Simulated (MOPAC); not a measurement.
**One shape, several levels: C2H4BClSi (SMILES [SiH3]C#CBCl)**

Aim: a comparison of 5 runs (AM1, PM6, PM6-D3H4, PM6-DH2, PM7) of C2H4BClSi. 

The calculation is run with MOPAC 23.2.5.

3 further runs of the same task are left out: 3 set aside as unsound or not needed.

## Step 1: The system as given

The species is C2H4BClSi (9 atoms), meant as a singlet with charge 0. As SMILES, `[SiH3]C#CBCl`. Geometry: relaxed at GFN2-xTB.

Bond lengths: Si1–C2 1.851 Å, C2–C3 1.215 Å, C3–B4 1.504 Å, B4–Cl5 1.702 Å, Si1–H6 1.464 Å, Si1–H7 1.464 Å, Si1–H8 1.464 Å, B4–H9 1.174 Å. Some angles: Si1–C2–C3 179.7°, C2–C3–B4 179.3°, C3–B4–Cl5 119.3°, C2–Si1–H6 107.5°, C2–Si1–H7 107.4°, C2–Si1–H8 108.4°, C3–B4–H9 121.6°, Cl5–B4–H9 119.2°, H6–Si1–H7 111.2°, H6–Si1–H8 111.1°.

## Step 2: Energy and gradient at AM1 (run 1)

calc.mop

```
AM1 DISP GRADIENTS BONDS 1SCF AUX(PRECISION=6) THREADS=1
gradient of C2H4BClSi

Si -0.093050 1 -1.925410 1 -0.786040 1
C -0.014260 1 -0.233530 1 -0.039440 1
C 0.043250 1 0.876510 1 0.450550 1
B 0.102330 1 2.257270 1 1.045110 1
Cl 0.249270 1 3.601810 1 0.012660 1
H -1.346530 1 -2.542220 1 -0.346840 1
H 1.066250 1 -2.675050 1 -0.297780 1
H -0.055930 1 -1.789320 1 -2.243410 1
H 0.048690 1 2.429940 1 2.205190 1
```

Started as:

```bash
$ mopac calc.mop
```

calc.out:

```text
MOPAC v23.2.5
AM1 CALCULATION RESULTS
[...]
           Empirical Formula: C2 H4 Si B Cl  =     9 atoms
      MOLECULAR POINT GROUP   :   Cs
[...]
     SCF FIELD WAS ACHIEVED
[...]
                              SUM =         17.51849 KCAL/MOL = FINAL HEAT OF FORMATION
          TOTAL ENERGY            =       -837.07534 EV
          ELECTRONIC ENERGY       =      -2210.04516 EV
          CORE-CORE REPULSION     =       1372.96982 EV
          COSMO AREA              =        151.07 SQUARE ANGSTROMS
          COSMO VOLUME            =        137.78 CUBIC ANGSTROMS
          GRADIENT NORM           =         65.87339          =       21.95780 PER ATOM
          IONIZATION POTENTIAL    =         10.835102 EV
          HOMO LUMO ENERGIES (EV) =        -10.835  0.171
          NO. OF FILLED LEVELS    =         13
          MOLECULAR WEIGHT        =        102.4021         POINT GROUP:  Cs
[...]
                             CARTESIAN COORDINATES
   1   Si       -0.093050000    -1.925410000    -0.786040000
   2    C       -0.014260000    -0.233530000    -0.039440000
   3    C        0.043250000     0.876510000     0.450550000
   4    B        0.102330000     2.257270000     1.045110000
   5   Cl        0.249270000     3.601810000     0.012660000
   6    H       -1.346530000    -2.542220000    -0.346840000
   7    H        1.066250000    -2.675050000    -0.297780000
   8    H       -0.055930000    -1.789320000    -2.243410000
   9    H        0.048690000     2.429940000     2.205190000
           Empirical Formula: C2 H4 Si B Cl  =     9 atoms
      MOLECULAR POINT GROUP   :   Cs
[...]
              NET ATOMIC CHARGES AND DIPOLE CONTRIBUTIONS
  ATOM NO.   TYPE          CHARGE      No. of ELECS.   s-Pop       p-Pop
    1         Si           0.931198        3.0688     0.82056     2.24824
    2          C          -0.374035        4.3740     1.34679     3.02724
    3          C          -0.256499        4.2565     1.29642     2.96008
    4          B           0.327626        2.6724     1.17736     1.49501
    5         Cl          -0.124957        7.1250     1.97766     5.14730
    6          H          -0.172502        1.1725     1.17250
    7          H          -0.172293        1.1723     1.17229
    8          H          -0.172312        1.1723     1.17231
    9          H           0.013774        0.9862     0.98623
 DIPOLE           X         Y         Z       TOTAL
 POINT-CHG.    -0.150    -1.920     0.174     1.934
 HYBRID         0.029     0.479     0.126     0.496
 SUM           -0.121    -1.441     0.300     1.477
[...]
 * JOB ENDED NORMALLY *
[...]
```

It took 0.04 s on 1 thread of Arm Neoverse N1, shared host.

## Step 3: Energy and forces at PM6 (run 2)

calc.mop

```
PM6 1SCF BONDS GRADIENTS DISP AUX(PRECISION=6) THREADS=1
C2H4BClSi, PM6

Si    -0.093050 1    -1.925410 1    -0.786040 1
C     -0.014260 1    -0.233530 1    -0.039440 1
C      0.043250 1     0.876510 1     0.450550 1
B      0.102330 1     2.257270 1     1.045110 1
Cl     0.249270 1     3.601810 1     0.012660 1
H     -1.346530 1    -2.542220 1    -0.346840 1
H      1.066250 1    -2.675050 1    -0.297780 1
H     -0.055930 1    -1.789320 1    -2.243410 1
H      0.048690 1     2.429940 1     2.205190 1
```

Started as:

```bash
$ mopac calc.mop
```

calc.out:

```text
MOPAC v23.2.5
PM6 CALCULATION RESULTS
[...]
           Empirical Formula: C2 H4 Si B Cl  =     9 atoms
      MOLECULAR POINT GROUP   :   Cs
[...]
     SCF FIELD WAS ACHIEVED
[...]
     *    WARNING - An energy term is incorrect or missing!
     *    FINAL HEAT OF FORMATION     =     20.01482 KCAL/MOL
     *    SUM OF CONTRIBUTIONS TO HoF =      8.02439 KCAL/MOL
     *                     DIFFERENCE =     11.99042 KCAL/MOL
          TOTAL ENERGY            =       -681.61763 EV
          ELECTRONIC ENERGY       =      -1999.91901 EV
          CORE-CORE REPULSION     =       1318.30138 EV
          COSMO AREA              =        151.07 SQUARE ANGSTROMS
          COSMO VOLUME            =        137.78 CUBIC ANGSTROMS
          GRADIENT NORM           =         49.85211          =       16.61737 PER ATOM
          IONIZATION POTENTIAL    =         10.620261 EV
          HOMO LUMO ENERGIES (EV) =        -10.620 -0.812
          NO. OF FILLED LEVELS    =         13
          MOLECULAR WEIGHT        =        102.4021         POINT GROUP:  Cs
[...]
                             CARTESIAN COORDINATES
   1   Si       -0.093050000    -1.925410000    -0.786040000
   2    C       -0.014260000    -0.233530000    -0.039440000
   3    C        0.043250000     0.876510000     0.450550000
   4    B        0.102330000     2.257270000     1.045110000
   5   Cl        0.249270000     3.601810000     0.012660000
   6    H       -1.346530000    -2.542220000    -0.346840000
   7    H        1.066250000    -2.675050000    -0.297780000
   8    H       -0.055930000    -1.789320000    -2.243410000
   9    H        0.048690000     2.429940000     2.205190000
           Empirical Formula: C2 H4 Si B Cl  =     9 atoms
      MOLECULAR POINT GROUP   :   Cs
[...]
              NET ATOMIC CHARGES AND DIPOLE CONTRIBUTIONS
  ATOM NO.   TYPE          CHARGE      No. of ELECS.   s-Pop       p-Pop       d-Pop
    1         Si           0.289421        3.7106     1.19495     1.95000     0.56563
    2          C          -0.269911        4.2699     1.22239     3.04752
    3          C          -0.163328        4.1633     1.19208     2.97125
    4          B           0.198518        2.8015     1.05585     1.74563
    5         Cl          -0.106018        7.1060     1.99020     5.11289     0.00293
    6          H          -0.006665        1.0067     1.00666
    7          H          -0.006583        1.0066     1.00658
    8          H          -0.006369        1.0064     1.00637
    9          H           0.070934        0.9291     0.92907
 DIPOLE           X         Y         Z       TOTAL
 POINT-CHG.    -0.146    -1.695     0.436     1.756
 HYBRID         0.067     0.837    -0.130     0.850
 SUM           -0.080    -0.858     0.305     0.914
[...]
 * JOB ENDED NORMALLY *
[...]
```

Run time: 0.04 s. Hardware: 1 thread of Arm Neoverse N1, shared host.

## Step 4: Energy and gradient at PM6-D3H4 (run 3)

input.mop

```
PM6-D3H4 1SCF BONDS GRADIENTS DISP THREADS=1 AUX(PRECISION=6)
C2H4BClSi charge 0

Si    -0.093050 1    -1.925410 1    -0.786040 1
C     -0.014260 1    -0.233530 1    -0.039440 1
C      0.043250 1     0.876510 1     0.450550 1
B      0.102330 1     2.257270 1     1.045110 1
Cl     0.249270 1     3.601810 1     0.012660 1
H     -1.346530 1    -2.542220 1    -0.346840 1
H      1.066250 1    -2.675050 1    -0.297780 1
H     -0.055930 1    -1.789320 1    -2.243410 1
H      0.048690 1     2.429940 1     2.205190 1
```

Started as:

```bash
$ mopac input.mop
```

input.out:

```text
MOPAC v23.2.5
PM6-D3H4 CALCULATION RESULTS
[...]
           Empirical Formula: C2 H4 Si B Cl  =     9 atoms
      MOLECULAR POINT GROUP   :   Cs
[...]
     SCF FIELD WAS ACHIEVED
[...]
     *    WARNING - An energy term is incorrect or missing!
     *    FINAL HEAT OF FORMATION     =     19.78088 KCAL/MOL
     *    SUM OF CONTRIBUTIONS TO HoF =      7.79046 KCAL/MOL
     *                     DIFFERENCE =     11.99042 KCAL/MOL
          TOTAL ENERGY            =       -681.61763 EV
          ELECTRONIC ENERGY       =      -1999.91901 EV
          CORE-CORE REPULSION     =       1318.30138 EV
          COSMO AREA              =        151.07 SQUARE ANGSTROMS
          COSMO VOLUME            =        137.78 CUBIC ANGSTROMS
          GRADIENT NORM           =         50.19564          =       16.73188 PER ATOM
          IONIZATION POTENTIAL    =         10.620261 EV
          HOMO LUMO ENERGIES (EV) =        -10.620 -0.812
          NO. OF FILLED LEVELS    =         13
          MOLECULAR WEIGHT        =        102.4021         POINT GROUP:  Cs
[...]
                             CARTESIAN COORDINATES
   1   Si       -0.093050000    -1.925410000    -0.786040000
   2    C       -0.014260000    -0.233530000    -0.039440000
   3    C        0.043250000     0.876510000     0.450550000
   4    B        0.102330000     2.257270000     1.045110000
   5   Cl        0.249270000     3.601810000     0.012660000
   6    H       -1.346530000    -2.542220000    -0.346840000
   7    H        1.066250000    -2.675050000    -0.297780000
   8    H       -0.055930000    -1.789320000    -2.243410000
   9    H        0.048690000     2.429940000     2.205190000
           Empirical Formula: C2 H4 Si B Cl  =     9 atoms
      MOLECULAR POINT GROUP   :   Cs
[...]
              NET ATOMIC CHARGES AND DIPOLE CONTRIBUTIONS
  ATOM NO.   TYPE          CHARGE      No. of ELECS.   s-Pop       p-Pop       d-Pop
    1         Si           0.289421        3.7106     1.19495     1.95000     0.56563
    2          C          -0.269911        4.2699     1.22239     3.04752
    3          C          -0.163328        4.1633     1.19208     2.97125
    4          B           0.198518        2.8015     1.05585     1.74563
    5         Cl          -0.106018        7.1060     1.99020     5.11289     0.00293
    6          H          -0.006665        1.0067     1.00666
    7          H          -0.006583        1.0066     1.00658
    8          H          -0.006369        1.0064     1.00637
    9          H           0.070934        0.9291     0.92907
 DIPOLE           X         Y         Z       TOTAL
 POINT-CHG.    -0.146    -1.695     0.436     1.756
 HYBRID         0.067     0.837    -0.130     0.850
 SUM           -0.080    -0.858     0.305     0.914
[...]
 * JOB ENDED NORMALLY *
[...]
```

Run time: 0.04 s. Hardware: 1 thread of Arm Neoverse N1, shared host.

Run 4 isn't shown in full; the table further down has it.

## Step 5: Energy and gradient at PM7 (run 5)

job.mop

```
PM7 1SCF DISP GRADIENTS BONDS AUX(PRECISION=9) THREADS=1
C2H4BClSi, PM7

Si -0.093050 1 -1.925410 1 -0.786040 1
C -0.014260 1 -0.233530 1 -0.039440 1
C 0.043250 1 0.876510 1 0.450550 1
B 0.102330 1 2.257270 1 1.045110 1
Cl 0.249270 1 3.601810 1 0.012660 1
H -1.346530 1 -2.542220 1 -0.346840 1
H 1.066250 1 -2.675050 1 -0.297780 1
H -0.055930 1 -1.789320 1 -2.243410 1
H 0.048690 1 2.429940 1 2.205190 1
```

Started as:

```bash
$ mopac job.mop
```

job.out:

```text
MOPAC v23.2.5
PM7 CALCULATION RESULTS
[...]
           Empirical Formula: C2 H4 Si B Cl  =     9 atoms
      MOLECULAR POINT GROUP   :   Cs
[...]
     SCF FIELD WAS ACHIEVED
[...]
     *    WARNING - An energy term is incorrect or missing!
     *    FINAL HEAT OF FORMATION     =     20.52921 KCAL/MOL
     *    SUM OF CONTRIBUTIONS TO HoF =      8.53879 KCAL/MOL
     *                     DIFFERENCE =     11.99042 KCAL/MOL
          TOTAL ENERGY            =       -724.04185 EV
          ELECTRONIC ENERGY       =      -2057.79507 EV
          CORE-CORE REPULSION     =       1333.75322 EV
          COSMO AREA              =        151.07 SQUARE ANGSTROMS
          COSMO VOLUME            =        137.78 CUBIC ANGSTROMS
          GRADIENT NORM           =         76.06720          =       25.35573 PER ATOM
          IONIZATION POTENTIAL    =         10.736892 EV
          HOMO LUMO ENERGIES (EV) =        -10.737 -1.338
          NO. OF FILLED LEVELS    =         13
          MOLECULAR WEIGHT        =        102.4021         POINT GROUP:  Cs
[...]
                             CARTESIAN COORDINATES
   1   Si       -0.093050000    -1.925410000    -0.786040000
   2    C       -0.014260000    -0.233530000    -0.039440000
   3    C        0.043250000     0.876510000     0.450550000
   4    B        0.102330000     2.257270000     1.045110000
   5   Cl        0.249270000     3.601810000     0.012660000
   6    H       -1.346530000    -2.542220000    -0.346840000
   7    H        1.066250000    -2.675050000    -0.297780000
   8    H       -0.055930000    -1.789320000    -2.243410000
   9    H        0.048690000     2.429940000     2.205190000
           Empirical Formula: C2 H4 Si B Cl  =     9 atoms
      MOLECULAR POINT GROUP   :   Cs
[...]
              NET ATOMIC CHARGES AND DIPOLE CONTRIBUTIONS
  ATOM NO.   TYPE          CHARGE      No. of ELECS.   s-Pop       p-Pop       d-Pop
    1         Si           0.116759        3.8832     0.92234     2.83697     0.12393
    2          C          -0.199897        4.1999     1.20052     2.99938
    3          C          -0.194349        4.1943     1.17392     3.02043
    4          B           0.223493        2.7765     0.75586     2.02064
    5         Cl          -0.139313        7.1393     1.98630     5.15062     0.00240
    6          H           0.040026        0.9600     0.95997
    7          H           0.040184        0.9598     0.95982
    8          H           0.041066        0.9589     0.95893
    9          H           0.072031        0.9280     0.92797
 DIPOLE           X         Y         Z       TOTAL
 POINT-CHG.    -0.183    -2.178     0.486     2.239
 HYBRID         0.037     0.408    -0.144     0.434
 SUM           -0.146    -1.770     0.342     1.809
[...]
 * JOB ENDED NORMALLY *
[...]
```

It took 0.04 s on 1 thread of Arm Neoverse N1, shared host.

## Step 6: The series

```
run                       level        task            keywords       partner  heat of formation (kcal/mol)  dipole moment (D)  HOMO energy (eV)  LUMO energy (eV)  wall time
  1                         AM1    gradient          BONDS DISP          base                         17.52               1.48            -10.84              0.17     0.04 s
  2                         PM6    gradient          BONDS DISP          base                         20.01               0.91            -10.62             -0.81     0.04 s
  3                    PM6-D3H4    gradient          BONDS DISP          base                         19.78               0.91            -10.62             -0.81     0.04 s
  4  PM6-DH2 (COSMO chloroform)  properties  DISP ENPART PRTINT  other method                         18.60               1.09            -10.67             -0.79     0.04 s
  5                         PM7    gradient          BONDS DISP          base                         20.53               1.81            -10.74             -1.34     0.04 s
```

## Step 7: Results

| quantity | value |
| --- | --- |
| run 5: total energy | -26.60805 Eh |
| run 5: dipole moment | 1.81 D |
| run 5: HOMO energy | -10.74 eV |
| run 5: LUMO energy | -1.34 eV |
| run 5: HOMO–LUMO gap | 9.40 eV |
| run 5: dispersion energy | -1.67 kJ/mol |
| run 5: heat of formation at this unrelaxed shape | 20.5 kcal/mol |
| run 5: largest force on an atom | 2.225 eV/Å |

What this shows: The dipole moment (its size) runs from 0.91 D (PM6) to 1.81 D (PM7). The HOMO–LUMO gap runs from 9.40 eV (PM7) to 11.01 eV (AM1). Force-field and semi-empirical energies have zeros of their own, so their totals don't compare. All runs together took 0.2 s, the longest 0.04 s.
